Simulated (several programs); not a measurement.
What each method gives for GeS (honeycomb monolayer)

GeS as a honeycomb monolayer, relaxed with r2SCAN in the unnamed code, was computed with several methods. The sheet's in-plane cell has a = 3.457 Å, b = 3.457 Å (γ = 120.0°), and its outermost atoms lie 1.34 Å apart along the normal. Ge has 3 S at 2.40 Å; S has 3 Ge at 2.40 Å. Computed, not measured; no magnetism was allowed, and whether the structure is a known phase isn't checked.

```
Ge S
1.0
     3.45709    0.00000    0.00000
    -1.72854    2.99393    0.00000
     0.00000    0.00000   26.50930
Ge S
1 1
Direct
  0.33333 0.66667 0.28407
  0.66667 0.33333 0.33458
```
Periodic in the plane only; c spans the vacuum.

Gaps and times are for a single point on this cell. Times are rough, from shared hosts (AMD EPYC 7R13 Processor; Arm Neoverse V1; NVIDIA H100 80GB HBM3), and each method has its own mesh and cell size. PM6 (MOPAC), PM7 (MOPAC), GFN1-xTB (tblite), GFN2-xTB (tblite) treat a cluster of cells at its zone centre, which samples few k points: where these miss a band edge, the gap comes out too large for that reason alone. Gaps from k meshes are read at a limited set of points (mesh, symmetry points, PBE's band edges), so each method's own least gap may be somewhat smaller. xTB and the PM methods were fitted mostly to molecules, and can miss a solid's gap by electronvolts. Minimal bases can be far off for gaps. Times of the plane-wave ladder aren't listed, since it ran on unlike processors and cards. GLLB-SC's gap includes the derivative discontinuity. d marks a direct gap, i an indirect one (no mark: not told apart).

```csv
method,kind,gap (eV),atoms computed,processor time
PM6 (MOPAC),semi-empirical,6.54,cluster,–
GFN1-xTB (tblite),tight binding,2.36,cluster,–
GFN2-xTB (tblite),tight binding,2.69,cluster,–
PM7 (MOPAC),semi-empirical,5.86,cluster,–
light PBE (260 eV and a coarse mesh),light plane-wave,2.48 i,2,3 s
PBE/single zeta (GPAW),small basis,2.57 i,2,–
PBE+SOC,semilocal,2.46 i,2,–
LDA,semilocal,2.37 i,2,–
PBE,semilocal,2.48 i,2,–
PBE0,hybrid,3.99 i,2,–
LC-ωPBE,hybrid,8.12 i,2,–
HSE06,hybrid,3.27 i,2,–
HSE06+SOC,hybrid,3.24 i,2,–
Hartree-Fock,exact exchange,9.02 i,2,–
r2SCAN,semilocal,2.81 i,2,–
GLLB-SC (GPAW),model potential,4.12,2,–
```

Against HSE06 (3.27 eV) and with closed or daggered gaps left aside, the nearest gap at the points sampled is that of HSE06+SOC (-0.03 eV) and the farthest that of Hartree-Fock (+5.75 eV). HSE06 is only a yardstick of convenience, and nearness to it can be luck.

Only the rows marked +SOC include spin-orbit coupling.
